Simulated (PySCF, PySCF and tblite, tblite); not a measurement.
**C5H11NO: a path driven as rotation about a bond, and NMR exchange**

How fast is rotation about a bond in C5H11NO (`CCN(C)C(C)=O`), and when do the exchanging lines merge?

Programs: PySCF 2.14.0 with density-fitted response routines of our own, and tblite 0.8.0. All values are computed, except where a source is named. Atoms count from 0 throughout.

### Step 1. The starting structure

18 atoms, charge 0, multiplicity 1; geometry from: force field or distance geometry start.

Bonds of the start (Å): C0–C1 1.51, C0–H7 1.09, C0–H8 1.10, C0–H9 1.10, C1–H10 1.10, C1–H11 1.09, C1–N2 1.48, C3–H12 1.10, C3–H13 1.09, C3–H14 1.10, C4–C5 1.50, C4–O6 1.24, C5–H15 1.09, C5–H16 1.10, C5–H17 1.10, N2–C3 1.44, N2–C4 1.38.

### Step 2. GFN2-xTB relaxation, start minimum

The job: settings as JSON, then the geometry in Å.

```
{"job": {"xc": "GFN2-xTB", "basis": "xTB", "kind": "relax"}, "charge": 0, "multiplicity": 1}
C     -1.872300     0.676300    -1.026000
C     -1.084300     1.059800     0.202000
N      0.052300     0.144400     0.448400
C     -0.263000    -1.118100     1.072600
C      1.239800     0.411600    -0.204300
C      2.342000    -0.601700    -0.067100
O      1.421500     1.430700    -0.890400
H     -1.245600     0.689800    -1.916800
H     -2.694500     1.386200    -1.175800
H     -2.317400    -0.322800    -0.922500
H     -1.724600     1.050500     1.097700
H     -0.704500     2.074100     0.097700
H      0.629200    -1.602300     1.490000
H     -0.713200    -1.789000     0.337000
H     -0.962300    -0.954000     1.910500
H      3.207900    -0.281300    -0.644300
H      2.658600    -0.666600     0.984600
H      2.021400    -1.581400    -0.437600
```

On the command line:

```
$ OMP_NUM_THREADS=1 python ens_run.py task.json out
```

This one command runs the whole study; its stages follow in the order run.

What it wrote:

```text
step      E/eV     max force
  0    -634.47529    1.946
  1    -634.52075    1.792
  2    -634.54421    0.377
  3    -634.55268    0.341
  4    -634.56437    0.225
  5    -634.56765    0.188
  6    -634.57152    0.134
  7    -634.57334    0.110
  8    -634.57431    0.079
  9    -634.57491    0.067
 10    -634.57560    0.074
 11    -634.57625    0.071
 12    -634.57680    0.055
 13    -634.57721    0.047
 14    -634.57757    0.052
 15    -634.57792    0.045
 16    -634.57823    0.044
 17    -634.57847    0.039
 18    -634.57868    0.046
 19    -634.57887    0.045
 20    -634.57908    0.039
 21    -634.57932    0.044
 22    -634.57958    0.043
 23    -634.57988    0.041
 24    -634.58023    0.048
 25    -634.58064    0.057
 26    -634.58109    0.059
 27    -634.58153    0.055
 28    -634.58189    0.046
 29    -634.58216    0.035
 30    -634.58238    0.032
 31    -634.58260    0.032
 32    -634.58283    0.039
 33    -634.58311    0.046
 34    -634.58343    0.049
 35    -634.58379    0.058
 36    -634.58423    0.058
 37    -634.58486    0.074
 38    -634.58571    0.086
 39    -634.58661    0.065
 40    -634.58734    0.071
 41    -634.58792    0.072
 42    -634.58858    0.067
 43    -634.58938    0.071
 44    -634.58947    0.156
 45    -634.59091    0.072
 46    -634.59153    0.050
 47    -634.59218    0.055
 48    -634.59314    0.069
 49    -634.59392    0.075
 50    -634.59498    0.079
 51    -634.59568    0.071
 52    -634.59618    0.070
 53    -634.59673    0.066
 54    -634.59723    0.047
 55    -634.59766    0.034
 56    -634.59782    0.031
 57    -634.59809    0.029
 58    -634.59827    0.032
 59    -634.59844    0.035
 60    -634.59856    0.027
 61    -634.59866    0.022
 62    -634.59873    0.019
 63    -634.59880    0.021
 64    -634.59888    0.021
 65    -634.59898    0.024
 66    -634.59908    0.023
 67    -634.59916    0.029
 68    -634.59922    0.023
 69    -634.59927    0.016
 70    -634.59930    0.011
 71    -634.59932    0.010
 72    -634.59934    0.013
 73    -634.59937    0.014
 74    -634.59940    0.013
 75    -634.59944    0.015
 76    -634.59949    0.015
 77    -634.59954    0.020
 78    -634.59960    0.024
 79    -634.59967    0.021
 80    -634.59974    0.018
 81    -634.59980    0.018
 82    -634.59985    0.018
 83    -634.59991    0.017
 84    -634.59997    0.014
 85    -634.60001    0.010
 86    -634.60003    0.009
 87    -634.60004    0.006
 88    -634.60005    0.005
 89    -634.60006    0.005
 90    -634.60007    0.006
 91    -634.60008    0.006
 92    -634.60009    0.007
 93    -634.60009    0.005
 94    -634.60009    0.005
 95    -634.60010    0.004
 96    -634.60010    0.004
 97    -634.60010    0.004
 98    -634.60010    0.003
 99    -634.60011    0.003
100    -634.60011    0.003
101    -634.60011    0.003
102    -634.60011    0.003
103    -634.60012    0.003
104    -634.60012    0.005
105    -634.60012    0.005
106    -634.60013    0.007
107    -634.60014    0.007
108    -634.60015    0.006
109    -634.60016    0.007
110    -634.60017    0.009
111    -634.60018    0.010
112    -634.60020    0.008
113    -634.60021    0.007
114    -634.60022    0.005
115    -634.60023    0.005
116    -634.60023    0.003
117    -634.60023    0.003
118    -634.60023    0.002
```

The energy fell by 0.125 eV, and the atoms moved 0.25 Å (root mean square).

### Step 3. Relaxed scan, rotation

The job: settings as JSON, then the geometry in Å.

```
{"job": {"xc": "GFN2-xTB", "basis": "xTB", "coordinate": [["t", [5, 4, 2, 1], 0.25], ["t", [5, 4, 2, 3], 0.25], ["t", [6, 4, 2, 1], 0.25], ["t", [6, 4, 2, 3], 0.25]], "kind": "drive"}, "charge": 0, "multiplicity": 1}
C     -1.996171     0.650402    -0.925106
C     -1.017944     1.090702     0.160466
N      0.069199     0.147244     0.334979
C     -0.242654    -1.119010     0.951382
C      1.285877     0.442228    -0.188867
C      2.349420    -0.622926    -0.030635
O      1.511605     1.502930    -0.739547
H     -1.475153     0.551522    -1.874032
H     -2.781228     1.393360    -1.035933
H     -2.455009    -0.304277    -0.676290
H     -1.538451     1.211368     1.116283
H     -0.563001     2.042995    -0.119245
H      0.495243    -1.376637     1.712470
H     -0.283529    -1.930678     0.218477
H     -1.215197    -1.043074     1.433772
H      3.249442    -0.281772    -0.534348
H      2.573928    -0.784768     1.021540
H      2.024863    -1.563292    -0.469713
```

What it wrote:

```text
point  coordinate     E/eV
  0     14.600     -634.55656
  1     28.900     -634.42909
  2     43.200     -634.21988
  3     58.800     -634.00505
  4     74.600     -633.86840
  5     90.500     -633.83776
  6    106.300     -633.89931
  7    121.900     -634.04489
  8    137.100     -634.23330
  9    151.800     -634.40918
 10    166.200     -634.54285
 11    180.500     -634.58558
```

The highest point is number 5, 16.6 kcal/mol above the first.

### Step 4. Nudged elastic band, leg 1

Changed since step 3:

```diff
@@ -1,2 +1,2 @@
-{"job": {"xc": "GFN2-xTB", "basis": "xTB", "coordinate": [["t", [5, 4, 2, 1], 0.25], ["t", [5, 4, 2, 3], 0.25], ["t", [6, 4, 2, 1], 0.25], ["t", [6, 4, 2, 3], 0.25]], "kind": "drive"}, "charge": 0, "multiplicity": 1}
+{"job": {"xc": "GFN2-xTB", "basis": "xTB", "kind": "neb"}, "charge": 0, "multiplicity": 1}
 C     -1.996171     0.650402    -0.925106
```

What it wrote:

```text
image   E - E0 / eV
  0       0.0000
  1       0.1182
  2       0.4463
  3       0.7718
  4       0.5213
  5       0.1653
  6       0.0138
```

The highest point is number 3, 17.8 kcal/mol above the first.

### Step 5. Saddle search, leg 1

The job: settings as JSON, then the geometry in Å.

```
{"job": {"xc": "GFN2-xTB", "basis": "xTB", "kind": "saddle"}, "charge": 0, "multiplicity": 1}
C     -1.924118     0.348495    -1.175688
C     -0.870043     0.876054    -0.210305
N      0.031583    -0.202625     0.199308
C     -0.459159    -0.929032     1.359639
C      1.356994     0.304559     0.442639
C      2.368376    -0.318837    -0.474296
O      1.607926     1.127753     1.278989
H     -1.446936    -0.049236    -2.067203
H     -2.595573     1.153245    -1.463652
H     -2.508625    -0.444002    -0.717120
H     -1.349516     1.347183     0.659861
H     -0.274076     1.641276    -0.715587
H      0.206403    -1.769094     1.555240
H     -1.451815    -1.315270     1.138925
H     -0.511260    -0.299571     2.258660
H      3.286686     0.261396    -0.486991
H      2.583865    -1.321996    -0.110320
H      1.949288    -0.410296    -1.472099
```

What it wrote:

```text
step      E/eV     max force
  0    -633.82846   0.0354
  1    -633.83322   0.1011
  2    -633.83025   0.0247
  3    -633.83271   0.0550
  4    -633.83134   0.0246
  5    -633.83240   0.0157
  6    -633.83419   0.0158
  7    -633.83573   0.0210
  8    -633.83702   0.0230
  9    -633.83830   0.0418
 10    -633.83953   0.0333
 11    -633.84095   0.0319
 12    -633.84223   0.0847
 13    -633.84166   0.0171
 14    -633.84243   0.0300
 15    -633.84305   0.0382
 16    -633.84358   0.0249
 17    -633.84403   0.0295
 18    -633.84423   0.0209
 19    -633.84429   0.0104
 20    -633.84429   0.0091
 21    -633.84430   0.0000
lowest wavenumbers (cm-1): -118.1 56.8 108.1 168.7 182.7 193.5
```

Point group C1; 1 imaginary mode, 118i cm⁻¹, carried by O6, C5, C3. Steps downhill from it reached both ends.

### Step 6. Saddle search, other pyramid

The job: settings as JSON, then the geometry in Å.

```
{"job": {"xc": "GFN2-xTB", "basis": "xTB", "kind": "saddle"}, "charge": 0, "multiplicity": 1}
C     -1.384243    -2.185180     0.455311
C      0.043052    -1.664440     0.348315
N      0.065351    -0.216853     0.139841
C     -0.299695     0.163572    -1.216700
C      1.367588     0.309681     0.464260
C      2.430102    -0.261266    -0.427024
O      1.560358     1.107225     1.338990
H     -1.938776    -1.595591     1.180340
H     -1.369480    -3.222318     0.780168
H     -1.896451    -2.134220    -0.501256
H      0.582819    -2.194263    -0.452059
H      0.564418    -1.859259     1.290228
H     -0.223604     1.246601    -1.306810
H     -1.331612    -0.127371    -1.398630
H      0.347222    -0.300744    -1.973086
H      3.406599     0.140975    -0.173206
H      2.428788    -1.344048    -0.325951
H      2.182373    -0.029708    -1.460356
```

What it wrote:

```text
step      E/eV     max force
  0    -633.57332   0.6089
  1    -633.66385   0.3102
  2    -633.70359   0.1973
  3    -633.72123   0.1739
  4    -633.72154   0.2498
  5    -633.72331   0.1199
  6    -633.72459   0.0276
  7    -633.72462   0.0042
  8    -633.72464   0.0141
  9    -633.72465   0.0042
 10    -633.72466   0.0064
 11    -633.72466   0.0000
lowest wavenumbers (cm-1): -124.1 47.8 87.1 185.4 188.7 213.3
```

Point group C1; 1 imaginary mode, 124i cm⁻¹, carried by O6, C5, C3. Steps downhill from it reached both ends.

### Step 7. Shieldings, start: PBE0/pcSseg-1

The job: settings as JSON, then the geometry in Å.

```
{"job": {"kind": "nmr", "xc": "PBE0", "basis": "pcSseg-1", "pop": false}, "charge": 0, "multiplicity": 1}
C     -1.996171     0.650402    -0.925106
C     -1.017944     1.090702     0.160466
N      0.069199     0.147244     0.334979
C     -0.242654    -1.119010     0.951382
C      1.285877     0.442228    -0.188867
C      2.349420    -0.622926    -0.030635
O      1.511605     1.502930    -0.739547
H     -1.475153     0.551522    -1.874032
H     -2.781228     1.393360    -1.035933
H     -2.455009    -0.304277    -0.676290
H     -1.538451     1.211368     1.116283
H     -0.563001     2.042995    -0.119245
H      0.495243    -1.376637     1.712470
H     -0.283529    -1.930678     0.218477
H     -1.215197    -1.043074     1.433772
H      3.249442    -0.281772    -0.534348
H      2.573928    -0.784768     1.021540
H      2.024863    -1.563292    -0.469713
```

What it wrote:

```text
coarse grid: 14400 points
cycle   1  E = -326.5207175419  dE =  8.982e-01  |g| = 8.601e-01  |ddm| = 3.569e+00
cycle   2  E = -326.0272615849  dE =  4.935e-01  |g| = 1.794e+00  |ddm| = 2.629e+00
cycle   3  E = -326.6622421508  dE = -6.350e-01  |g| = 2.082e-01  |ddm| = 2.070e+00
cycle   4  E = -326.6713541461  dE = -9.112e-03  |g| = 7.638e-02  |ddm| = 2.147e-01
cycle   5  E = -326.6725353211  dE = -1.181e-03  |g| = 2.283e-02  |ddm| = 6.016e-02
cycle   6  E = -326.6726394566  dE = -1.041e-04  |g| = 5.710e-03  |ddm| = 1.746e-02
cycle   7  E = -326.6726458654  dE = -6.409e-06  |g| = 1.156e-03  |ddm| = 4.229e-03
final grid: 137336 points
cycle   8  E = -326.7239313405  dE = -4.122e-05  |g| = 1.342e-02  |ddm| = 3.429e-02
cycle   9  E = -326.7238485443  dE =  8.280e-05  |g| = 2.463e-02  |ddm| = 2.773e-02
cycle  10  E = -326.7239674192  dE = -1.189e-04  |g| = 3.247e-03  |ddm| = 2.002e-02
cycle  11  E = -326.7239695842  dE = -2.165e-06  |g| = 2.414e-04  |ddm| = 2.367e-03
cycle  12  E = -326.7239695946  dE = -1.041e-08  |g| = 1.202e-04  |ddm| = 3.422e-04
cycle  13  E = -326.7239695974  dE = -2.846e-09  |g| = 3.596e-05  |ddm| = 1.272e-04
cycle  14  E = -326.7239695977  dE = -2.523e-10  |g| = 9.315e-06  |ddm| = 3.234e-05
converged SCF energy = -326.7239695977

GIAO shielding tensors (ppm)
atom      isotropic    diamagn.    paramagn.     s11        s22        s33       span
  0 C      171.896     248.576     -76.681    154.131    174.309    187.246     33.115
  1 C      142.136     246.294    -104.158    116.125    139.248    171.034     54.909
  2 N      139.129     335.727    -196.597     19.696    162.871    234.821    215.126
  3 C      150.253     247.863     -97.610    128.490    140.900    181.371     52.881
  4 C       16.320     247.606    -231.286    -70.252     27.573     91.640    161.892
  5 C      163.148     251.766     -88.619    145.090    157.246    187.107     42.017
  6 O      -94.259     402.647    -496.906   -401.480   -189.074    307.777    709.257
  7 H       30.739      31.297      -0.557     26.653     29.378     36.188      9.534
  8 H       30.878      28.828       2.050     26.595     27.582     38.457     11.863
  9 H       30.566      31.197      -0.631     26.141     30.263     35.295      9.154
 10 H       29.474      31.665      -2.192     23.949     29.164     35.308     11.360
 11 H       26.735      31.913      -5.178     21.934     27.353     30.919      8.985
 12 H       28.555      31.451      -2.896     24.342     27.408     33.914      9.571
 13 H       28.660      31.949      -3.289     25.399     26.044     34.536      9.138
 14 H       29.050      31.543      -2.493     24.534     28.299     34.317      9.783
 15 H       29.700      28.363       1.337     25.527     28.130     35.443      9.916
 16 H       29.670      30.015      -0.346     25.665     29.158     34.185      8.520
 17 H       29.832      31.079      -1.247     25.692     29.942     33.863      8.172
```

Wall time 16 s (1 thread of Intel Xeon 6975P-C, shared host); peak memory 0.79 GiB.

Key values: HOMO -6.80 eV, LUMO 1.04 eV; dipole 3.96 D.

### Step 8. Shieldings, saddle of leg 1: PBE0/pcSseg-1

The job: settings as JSON, then the geometry in Å.

```
{"job": {"kind": "nmr", "xc": "PBE0", "basis": "pcSseg-1", "pop": false}, "charge": 0, "multiplicity": 1}
C     -2.021205     0.321699    -1.056570
C     -0.819157     0.864082    -0.294541
N      0.065351    -0.216853     0.139841
C     -0.465816    -0.959646     1.273113
C      1.367588     0.309681     0.464260
C      2.430102    -0.261266    -0.427024
O      1.560358     1.107225     1.338990
H     -1.687833    -0.357312    -1.836695
H     -2.564147     1.145277    -1.513010
H     -2.700151    -0.210881    -0.396748
H     -1.153055     1.477145     0.557120
H     -0.235304     1.505776    -0.961117
H      0.260257    -1.718335     1.563061
H     -1.383850    -1.457128     0.969263
H     -0.670897    -0.316682     2.139571
H      3.406599     0.140975    -0.173206
H      2.428788    -1.344048    -0.325951
H      2.182373    -0.029708    -1.460356
```

What it wrote:

```text
coarse grid: 14400 points
cycle   1  E = -326.5045208362  dE =  8.225e-01  |g| = 8.239e-01  |ddm| = 3.581e+00
cycle   2  E = -326.1585367055  dE =  3.460e-01  |g| = 1.593e+00  |ddm| = 1.841e+00
cycle   3  E = -326.6346201033  dE = -4.761e-01  |g| = 1.944e-01  |ddm| = 1.384e+00
cycle   4  E = -326.6428097964  dE = -8.190e-03  |g| = 6.056e-02  |ddm| = 2.134e-01
cycle   5  E = -326.6435334151  dE = -7.236e-04  |g| = 1.760e-02  |ddm| = 5.513e-02
cycle   6  E = -326.6435926343  dE = -5.922e-05  |g| = 4.556e-03  |ddm| = 1.405e-02
cycle   7  E = -326.6435966113  dE = -3.977e-06  |g| = 1.146e-03  |ddm| = 3.943e-03
final grid: 137336 points
cycle   8  E = -326.6953052967  dE = -2.295e-05  |g| = 1.387e-02  |ddm| = 2.693e-02
cycle   9  E = -326.6952198028  dE =  8.549e-05  |g| = 2.538e-02  |ddm| = 2.726e-02
cycle  10  E = -326.6953435395  dE = -1.237e-04  |g| = 3.095e-03  |ddm| = 1.871e-02
cycle  11  E = -326.6953455110  dE = -1.972e-06  |g| = 1.990e-04  |ddm| = 2.070e-03
cycle  12  E = -326.6953455181  dE = -7.074e-09  |g| = 9.799e-05  |ddm| = 2.892e-04
cycle  13  E = -326.6953455202  dE = -2.126e-09  |g| = 2.019e-05  |ddm| = 1.062e-04
cycle  14  E = -326.6953455203  dE = -8.163e-11  |g| = 6.968e-06  |ddm| = 2.357e-05
converged SCF energy = -326.6953455203

GIAO shielding tensors (ppm)
atom      isotropic    diamagn.    paramagn.     s11        s22        s33       span
  0 C      170.983     247.371     -76.387    151.425    172.850    188.675     37.250
  1 C      137.761     248.010    -110.250    109.094    137.728    166.459     57.365
  2 N      177.080     328.247    -151.168    133.565    156.621    241.053    107.487
  3 C      149.923     248.245     -98.322    117.867    148.501    183.401     65.533
  4 C      -18.130     250.616    -268.745   -119.999    -13.703     79.313    199.312
  5 C      156.281     249.987     -93.705    131.758    145.658    191.427     59.668
  6 O     -268.005     401.463    -669.468   -717.420   -419.170    332.577   1049.997
  7 H       30.783      30.749       0.034     26.708     28.858     36.784     10.076
  8 H       30.616      28.638       1.978     26.414     27.693     37.741     11.327
  9 H       30.401      30.709      -0.308     25.907     29.747     35.550      9.643
 10 H       29.241      32.473      -3.232     24.288     29.339     34.096      9.808
 11 H       29.236      32.929      -3.694     24.500     29.319     33.888      9.387
 12 H       29.427      31.193      -1.766     24.773     27.906     35.601     10.828
 13 H       29.249      32.096      -2.847     24.631     28.478     34.637     10.007
 14 H       29.565      31.312      -1.747     25.480     27.473     35.742     10.262
 15 H       29.888      28.298       1.590     25.938     27.691     36.036     10.098
 16 H       29.221      30.043      -0.822     25.846     29.125     32.693      6.847
 17 H       29.282      30.512      -1.230     25.777     29.491     32.579      6.802
```

Run time: 15 s. Hardware: 1 thread of Intel Xeon 6975P-C, shared host; peak memory 0.83 GiB.

In short: HOMO -6.64 eV, LUMO -0.35 eV; dipole 2.05 D.

### Step 9. Shieldings, end: PBE0/pcSseg-1

The job: settings as JSON, then the geometry in Å.

```
{"job": {"kind": "nmr", "xc": "PBE0", "basis": "pcSseg-1", "pop": false}, "charge": 0, "multiplicity": 1}
C     -1.535074     0.113030    -1.218808
C     -0.678630     0.861194    -0.195495
N      0.055343    -0.031206     0.672869
C     -0.668302    -0.536067     1.818644
C      1.311242    -0.489774     0.440485
C      2.025462     0.058616    -0.778189
O      1.849643    -1.287135     1.184997
H     -0.917772    -0.534299    -1.836631
H     -2.048565     0.822962    -1.861737
H     -2.279966    -0.501457    -0.720101
H     -1.326923     1.479213     0.433997
H      0.014009     1.526595    -0.712268
H     -0.003139    -1.198762     2.368307
H     -1.553532    -1.093987     1.507264
H     -0.975259     0.289426     2.464737
H      2.207198     1.125359    -0.663158
H      2.982235    -0.450255    -0.858183
H      1.454707    -0.110639    -1.686946
```

What it wrote:

```text
coarse grid: 14400 points
cycle   1  E = -326.5209688072  dE =  8.971e-01  |g| = 8.608e-01  |ddm| = 3.573e+00
cycle   2  E = -326.0305409378  dE =  4.904e-01  |g| = 1.793e+00  |ddm| = 2.599e+00
cycle   3  E = -326.6621739935  dE = -6.316e-01  |g| = 2.083e-01  |ddm| = 2.046e+00
cycle   4  E = -326.6713514230  dE = -9.177e-03  |g| = 7.551e-02  |ddm| = 2.170e-01
cycle   5  E = -326.6725085875  dE = -1.157e-03  |g| = 2.279e-02  |ddm| = 6.068e-02
cycle   6  E = -326.6726125309  dE = -1.039e-04  |g| = 5.641e-03  |ddm| = 1.741e-02
cycle   7  E = -326.6726187577  dE = -6.227e-06  |g| = 1.193e-03  |ddm| = 4.188e-03
final grid: 137336 points
cycle   8  E = -326.7242786022  dE = -4.269e-05  |g| = 1.354e-02  |ddm| = 3.359e-02
cycle   9  E = -326.7241971835  dE =  8.142e-05  |g| = 2.452e-02  |ddm| = 2.814e-02
cycle  10  E = -326.7243155406  dE = -1.184e-04  |g| = 3.434e-03  |ddm| = 2.014e-02
cycle  11  E = -326.7243179291  dE = -2.388e-06  |g| = 2.696e-04  |ddm| = 2.489e-03
cycle  12  E = -326.7243179418  dE = -1.270e-08  |g| = 1.338e-04  |ddm| = 3.772e-04
cycle  13  E = -326.7243179453  dE = -3.585e-09  |g| = 3.744e-05  |ddm| = 1.392e-04
cycle  14  E = -326.7243179456  dE = -2.713e-10  |g| = 1.052e-05  |ddm| = 3.379e-05
converged SCF energy = -326.7243179456

GIAO shielding tensors (ppm)
atom      isotropic    diamagn.    paramagn.     s11        s22        s33       span
  0 C      172.482     248.823     -76.341    152.293    178.158    186.993     34.700
  1 C      140.007     247.271    -107.264    119.972    130.234    169.815     49.843
  2 N      136.519     334.490    -197.971     30.755    164.361    214.443    183.688
  3 C      155.309     246.576     -91.267    129.403    150.084    186.440     57.037
  4 C       17.522     247.200    -229.678    -69.183     29.784     91.966    161.149
  5 C      164.065     251.898     -87.833    145.823    158.570    187.802     41.979
  6 O      -97.543     400.377    -497.920   -406.280   -187.587    301.238    707.518
  7 H       30.753      31.595      -0.842     26.323     30.067     35.869      9.546
  8 H       30.899      29.412       1.487     26.771     27.540     38.387     11.616
  9 H       30.149      30.977      -0.828     25.368     29.629     35.449     10.081
 10 H       28.783      31.951      -3.169     24.356     28.320     33.673      9.317
 11 H       28.222      33.101      -4.879     24.117     28.510     32.038      7.921
 12 H       26.798      30.889      -4.090     21.301     27.414     31.681     10.380
 13 H       29.302      31.058      -1.756     23.858     28.556     35.492     11.634
 14 H       29.727      30.130      -0.403     24.822     27.610     36.749     11.928
 15 H       29.601      30.467      -0.866     25.574     29.127     34.101      8.526
 16 H       29.666      28.657       1.009     25.460     28.083     35.454      9.994
 17 H       29.810      31.905      -2.094     25.085     31.019     33.327      8.242
```

It took 16 s on 1 thread of Intel Xeon 6975P-C, shared host; peak memory 0.79 GiB.

Key values: HOMO -6.83 eV, LUMO 0.98 eV; dipole 4.00 D.

[end of part 1 of 2]
